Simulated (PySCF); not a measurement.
# C3H7BO4: runs on many settings, part 3 of 3

PySCF 2.14.0. Atoms count from 0.

### Step 5. Indirect couplings: CAM-B3LYP/IGLO-II

Job settings and geometry (Å):

```
{"job": {"kind": "j", "xc": "CAM-B3LYP", "basis": "IGLO-II", "scf": {"aux": "def2-qzvpp-jkfit"}}, "charge": 0, "multiplicity": 1}
O     -2.647562     0.879875    -1.234603
B     -1.886092     0.258392    -0.327181
O     -2.384280    -0.119026     0.867096
C     -0.336010    -0.064080    -0.687695
O      0.193261    -0.986645     0.255440
C      1.597348    -0.826626     0.208623
C      1.798915     0.568438    -0.430368
O      0.489162     1.072579    -0.572307
H     -3.545327     1.057416    -0.946299
H     -1.751548    -0.572589     1.427587
H     -0.212352    -0.493769    -1.705087
H      1.979037    -0.889790     1.229495
H      2.053084    -1.614676    -0.403201
H      2.360566     1.257435     0.200938
H      2.287384     0.481054    -1.410004
```

Level: CAM-B3LYP/IGLO-II indirect spin-spin coupling, non-relativistic, gas phase.

Log:

```text
final grid: 127272 points
cycle   1  E = -444.0894277287  dE =  1.549e+00  |g| = 1.181e+00  |ddm| = 2.912e+00
cycle   2  E = -443.9819354674  dE =  1.075e-01  |g| = 1.476e+00  |ddm| = 1.428e+00
cycle   3  E = -444.3269471099  dE = -3.450e-01  |g| = 6.069e-02  |ddm| = 8.140e-01
cycle   4  E = -444.3275238334  dE = -5.767e-04  |g| = 2.950e-02  |ddm| = 5.147e-02
cycle   5  E = -444.3276461561  dE = -1.223e-04  |g| = 1.415e-02  |ddm| = 2.508e-02
cycle   6  E = -444.3276776835  dE = -3.153e-05  |g| = 1.506e-03  |ddm| = 7.918e-03
cycle   7  E = -444.3276782233  dE = -5.398e-07  |g| = 7.468e-04  |ddm| = 1.990e-03
cycle   8  E = -444.3276783296  dE = -1.062e-07  |g| = 2.712e-04  |ddm| = 7.397e-04
cycle   9  E = -444.3276783432  dE = -1.362e-08  |g| = 6.933e-05  |ddm| = 2.422e-04
cycle  10  E = -444.3276783444  dE = -1.197e-09  |g| = 2.608e-05  |ddm| = 8.989e-05
cycle  11  E = -444.3276783446  dE = -1.861e-10  |g| = 7.110e-06  |ddm| = 2.942e-05
converged SCF energy = -444.3276783446

Indirect spin-spin couplings (Hz)
  i      j    bonds     total        FC       PSO       DSO        SD
  0 O    1 B    1    -13.495   -18.252     5.098    -0.151    -0.190
  0 O    3 C    2    -19.986   -20.047     0.094    -0.033         -
  0 O    5 C    4     -0.928    -0.926    -0.040     0.038         -
  0 O    6 C    4     -0.197    -0.193    -0.038     0.033         -
  0 O    8 H    1    -80.415   -68.848   -11.174    -0.393         -
  0 O    9 H    3     -1.699    -2.023    -0.103     0.427         -
  0 O   10 H    3      0.874     0.885     0.046    -0.057         -
  0 O   11 H    5     -0.208    -0.227    -0.133     0.151         -
  1 B    2 O    1    -12.722   -17.912     5.499    -0.158    -0.150
  1 B    3 C    1     89.754    89.122    -0.611     0.461     0.782
  1 B    4 O    2     -7.747    -7.719     0.007    -0.061     0.027
  1 B    5 C    3      5.135     5.089     0.087    -0.073     0.032
  1 B    6 C    3      5.163     5.119     0.089    -0.071     0.027
  1 B    7 O    2     -6.361    -6.654     0.294    -0.062     0.061
  1 B    8 H    2     -4.269    -2.987    -0.307    -0.886    -0.088
  1 B    9 H    2     -1.452    -0.089    -0.582    -0.710    -0.071
  1 B   10 H    2     -0.138    -0.325    -0.162     0.256     0.093
  1 B   11 H    4     -0.199    -0.159     0.247    -0.284    -0.003
  1 B   12 H    4     -0.303    -0.296     0.300    -0.323     0.015
  1 B   14 H    4     -0.345    -0.357     0.288    -0.303     0.027
  2 O    3 C    2     -0.843    -0.764    -0.061    -0.018         -
  2 O    5 C    4      0.164     0.141    -0.011     0.034         -
  2 O    8 H    3     -1.266    -1.872     0.639    -0.033         -
  2 O    9 H    1    -86.140   -75.561   -10.144    -0.434         -
  2 O   10 H    3     -0.427    -0.361    -0.248     0.182         -
  3 C    4 O    1     28.477    27.650     1.000    -0.173         -
  3 C    5 C    2     -0.863    -0.570    -0.319     0.025         -
  3 C    6 C    2     -1.278    -0.955    -0.351     0.028         -
  3 C    7 O    1     31.064    29.889     1.346    -0.171         -
  3 C    8 H    3      9.433     9.477     0.445    -0.490         -
  3 C    9 H    3      1.821     1.857    -0.328     0.292         -
  3 C   10 H    1    142.674   142.021    -0.799     1.452         -
  3 C   11 H    3      3.997     4.050     0.436    -0.489         -
  3 C   12 H    3      0.162     0.287     0.060    -0.186         -
  3 C   13 H    3      6.114     6.170     0.467    -0.524         -
  3 C   14 H    3     -0.310    -0.166    -0.028    -0.115         -
  4 O    5 C    1     23.086    23.534    -0.303    -0.144         -
  4 O    6 C    2     -0.370    -0.629     0.267    -0.008         -
  4 O    8 H    4     -1.406    -1.432    -0.176     0.202         -
  4 O    9 H    4      1.187     1.238     0.393    -0.444         -
  4 O   10 H    2     -4.424    -4.482     0.049     0.009         -
  4 O   11 H    2     -9.744    -9.267    -0.504     0.027         -
  4 O   12 H    2     -5.583    -5.220    -0.429     0.066         -
  4 O   13 H    3     -1.486    -1.476    -0.220     0.209         -
  4 O   14 H    3      0.027     0.161    -0.331     0.198         -
  5 C    6 C    1     31.432    31.497    -0.333     0.269         -
  5 C    7 O    2     -0.554    -0.874     0.327    -0.008         -
  5 C    8 H    5      0.486     0.518     0.337    -0.370         -
  5 C   10 H    3      1.659     1.710    -0.021    -0.030         -
  5 C   11 H    1    141.353   140.541    -0.225     1.038         -
  5 C   12 H    1    139.605   138.772    -0.214     1.047         -
  5 C   13 H    2     -0.418    -0.311    -0.039    -0.068         -
  5 C   14 H    2      0.148     0.327    -0.156    -0.023         -
  6 C    7 O    1     25.160    25.321    -0.018    -0.142         -
  6 C   10 H    3      2.247     2.309    -0.072     0.010         -
  6 C   11 H    2     -1.128    -1.004    -0.062    -0.062         -
  6 C   12 H    2      0.467     0.621    -0.123    -0.032         -
  6 C   13 H    1    142.877   142.089    -0.245     1.033         -
  6 C   14 H    1    138.537   137.684    -0.206     1.060         -
  7 O    8 H    4      0.203     0.201    -0.188     0.190         -
  7 O   10 H    2     -3.757    -3.770    -0.010     0.023         -
  7 O   11 H    3     -1.003    -1.000    -0.184     0.181         -
  7 O   12 H    3      0.140     0.240    -0.330     0.229         -
  7 O   13 H    2    -10.845   -10.362    -0.516     0.033         -
  7 O   14 H    2     -4.579    -4.226    -0.429     0.076         -
  8 H    9 H    4     -0.559    -0.204     2.654    -3.010         -
  8 H   10 H    4     -0.795    -0.659     1.935    -2.070         -
 10 H   11 H    4     -0.566    -0.371     2.015    -2.211         -
 10 H   12 H    4      0.340     0.408    -0.576     0.508         -
 10 H   13 H    4     -0.780    -0.582     1.973    -2.171         -
 10 H   14 H    4      0.408     0.436    -0.924     0.896         -
 11 H   12 H    2     -7.535    -7.435     2.003    -2.102         -
 11 H   13 H    3      7.966     7.993    -0.441     0.414         -
 11 H   14 H    3      6.157     6.378     1.869    -2.091         -
 12 H   13 H    3      4.402     4.612     1.707    -1.917         -
 12 H   14 H    3      9.123     9.115    -0.676     0.685         -
 13 H   14 H    2     -7.840    -7.735     2.010    -2.115         -
```

Wall time 2.7 min (1 thread, shared host).

In short: J(C3,H10) 142.7 Hz, J(C5,H11) 142.1 Hz, J(C5,H12) 139.1 Hz (means over like pairs).

### Step 6. NMR shieldings: BP86/6-311+G(2d,p)

The job, as its differences from that of step 5:

```diff
@@ -1,2 +1,2 @@
-{"job": {"kind": "j", "xc": "CAM-B3LYP", "basis": "IGLO-II", "scf": {"aux": "def2-qzvpp-jkfit"}}, "charge": 0, "multiplicity": 1}
+{"job": {"kind": "nmr", "xc": "BP86", "basis": "6-311+G(2d,p)", "pop": false, "grid": 4}, "charge": 0, "multiplicity": 1}
 O     -2.647562     0.879875    -1.234603
```

With the program's defaults for keys left out, this is: GIAO BP86/6-311+G(2d,p) NMR shielding, non-relativistic, gas phase.

Log:

```text
coarse grid: 13032 points
cycle   1  E = -444.2010637403  dE =  1.253e+00  |g| = 1.279e+00  |ddm| = 3.436e+00
cycle   2  E = -443.3167958719  dE =  8.843e-01  |g| = 2.512e+00  |ddm| = 3.697e+00
cycle   3  E = -444.4788777647  dE = -1.162e+00  |g| = 1.860e-01  |ddm| = 3.063e+00
cycle   4  E = -444.4840214146  dE = -5.144e-03  |g| = 1.062e-01  |ddm| = 2.020e-01
cycle   5  E = -444.4859201865  dE = -1.899e-03  |g| = 4.063e-02  |ddm| = 9.104e-02
cycle   6  E = -444.4861887891  dE = -2.686e-04  |g| = 1.024e-02  |ddm| = 3.735e-02
cycle   7  E = -444.4862090544  dE = -2.027e-05  |g| = 3.305e-03  |ddm| = 1.022e-02
cycle   8  E = -444.4862105782  dE = -1.524e-06  |g| = 1.532e-03  |ddm| = 3.268e-03
final grid: 336928 points
cycle   9  E = -444.5090531932  dE = -1.246e-04  |g| = 1.265e-02  |ddm| = 9.079e-02
cycle  10  E = -444.5089813419  dE =  7.185e-05  |g| = 2.359e-02  |ddm| = 2.104e-02
cycle  11  E = -444.5090770578  dE = -9.572e-05  |g| = 2.062e-03  |ddm| = 1.489e-02
cycle  12  E = -444.5090777028  dE = -6.450e-07  |g| = 1.112e-03  |ddm| = 2.950e-03
cycle  13  E = -444.5090779738  dE = -2.710e-07  |g| = 3.011e-04  |ddm| = 1.052e-03
cycle  14  E = -444.5090779629  dE =  1.090e-08  |g| = 8.459e-05  |ddm| = 2.662e-04
cycle  15  E = -444.5090779641  dE = -1.212e-09  |g| = 2.362e-05  |ddm| = 7.680e-05
cycle  16  E = -444.5090779642  dE = -9.948e-11  |g| = 6.997e-06  |ddm| = 2.083e-05
converged SCF energy = -444.5090779642

GIAO shielding tensors (ppm)
atom      isotropic    diamagn.    paramagn.     s11        s22        s33       span
  0 O      216.917     389.829    -172.913    114.105    254.857    281.788    167.682
  1 B       75.167     185.238    -110.071     57.924     74.672     92.906     34.982
  2 O      208.578     388.605    -180.026     82.456    249.187    294.093    211.637
  3 C       79.685     247.138    -167.454     41.741     90.518    106.795     65.053
  4 O      229.932     387.395    -157.463    133.227    254.335    302.233    169.005
  5 C      115.637     238.310    -122.673     79.282    100.818    166.810     87.528
  6 C      114.086     239.523    -125.437     75.329     99.648    167.282     91.953
  7 O      228.789     380.310    -151.521    126.037    261.126    299.203    173.165
  8 H       28.306      29.991      -1.685     23.181     24.351     37.386     14.205
  9 H       26.997      33.686      -6.689     19.793     27.550     33.649     13.856
 10 H       26.950      31.265      -4.315     23.165     25.972     31.713      8.548
 11 H       27.781      29.590      -1.809     23.647     26.020     33.677     10.029
 12 H       27.896      29.148      -1.251     23.679     26.385     33.626      9.947
 13 H       27.637      29.332      -1.695     23.984     25.710     33.216      9.232
 14 H       27.884      29.195      -1.311     23.131     26.804     33.715     10.584
```

Run time: 5.1 min. Hardware: 1 thread, shared host.

In short: δ C3 105.1, C5 69.9, O0 113.5, O4 96.9, H10 5.03, H8 4.33 ppm (means over like atoms).

### Step 7. Side by side: NMR shifts

Shifts (ppm) of some atoms, chosen among heavy atoms and hydrogens apart, means over like atoms, with basis size and wall time:

```csv
run,C3,C5,H8,H10,H12,O0,O4,functions,time
PBE0/pcSseg-1,102.2,68.0,4.97,4.42,3.80,116.1,84.7,171,87 s
"BP86/6-311+G(2d,p)",105.1,69.9,4.33,5.03,4.09,113.5,96.9,258,5.1 min
```

### Step 8. Side by side: spin-spin couplings

Couplings (Hz), each a mean over the pairs like the one named, with basis size and wall time:

```csv
run,C5–H11,C3–H10,C5–H12,B1–C3,O0–H8,C5–C6,O0–B1,functions,time
PBE0/def2-SVPD,191.3,187.3,184.4,156.1,-108.2,72.6,-39.5,228,3 min
CAM-B3LYP/IGLO-II,142.1,142.7,139.1,89.8,-83.3,31.4,-13.1,218,2.7 min
```

### Step 9. Results

This closing draws on all 3 parts.

```
                                                               quantity                        value
13C shifts against TMS (PBE0/pcSseg-1, means over atoms taken as alike)              102.2, 68.0 ppm
 1H shifts against TMS (PBE0/pcSseg-1, means over atoms taken as alike)   4.97, 4.42, 4.03, 3.80 ppm
17O shifts against H2O (PBE0/pcSseg-1, means over atoms taken as alike)              116.1, 84.7 ppm
                            11B shifts against BF3·OEt2 (PBE0/pcSseg-1)                     24.6 ppm
                                  surface potential, least and greatest           -1.49 V and 2.03 V
                                        lowest singlet (PBE0/def2-SVPD)  6.70 eV (185 nm), f = 0.006
                               brightest single state of those computed  state 6, 7.67 eV, f = 0.067
                                                         lowest triplet                      6.39 eV
                         largest coupling of the table (PBE0/def2-SVPD)     1J(C,H) C5–H11, 191.3 Hz
                                               range of the shift of O4             84.7 to 96.9 ppm
                               range of J(C5,H11), mean over like pairs            142.1 to 191.3 Hz
```

Single values in the summary come from the first run of each kind that ended normally (PBE0/pcSseg-1; PBE0/def2-SVPD; PBE0/def2-SVPD), which need not be the best level. The first singlet state (HOMO→LUMO 0.77, HOMO→LUMO+1 0.20) lies at 6.70 eV and is weak; of the 6 states computed, the strongest absorption comes from state 6 at 7.67 eV (the last computed, so partners may be missing). The lowest triplet lies 0.31 eV below the lowest singlet (triplets in Tamm-Dancoff, singlets in full TDDFT). States above −ε(HOMO) lie where TDDFT describes them poorly and they hang on the basis; the brightest is among them. In the run at PBE0/def2-SVPD, the largest coupling of the table is C5–H11 (mean over like pairs), 191.3 Hz, of which the Fermi-contact term gives 190.3 Hz. Couplings across rotatable bonds belong to this one conformer; where others are populated, the observed values are averages. Among the atoms with a shift in every run: Across the 2 runs the shift of O4 (with its like atoms) moves most, between 84.7 (PBE0/pcSseg-1) and 96.9 ppm (BP86/6-311+G(2d,p)). The coupling C5–H11, as a mean over pairs of its kind, runs from 142.1 Hz (CAM-B3LYP/IGLO-II) to 191.3 Hz (PBE0/def2-SVPD). Couplings from bases without tight functions are rough.
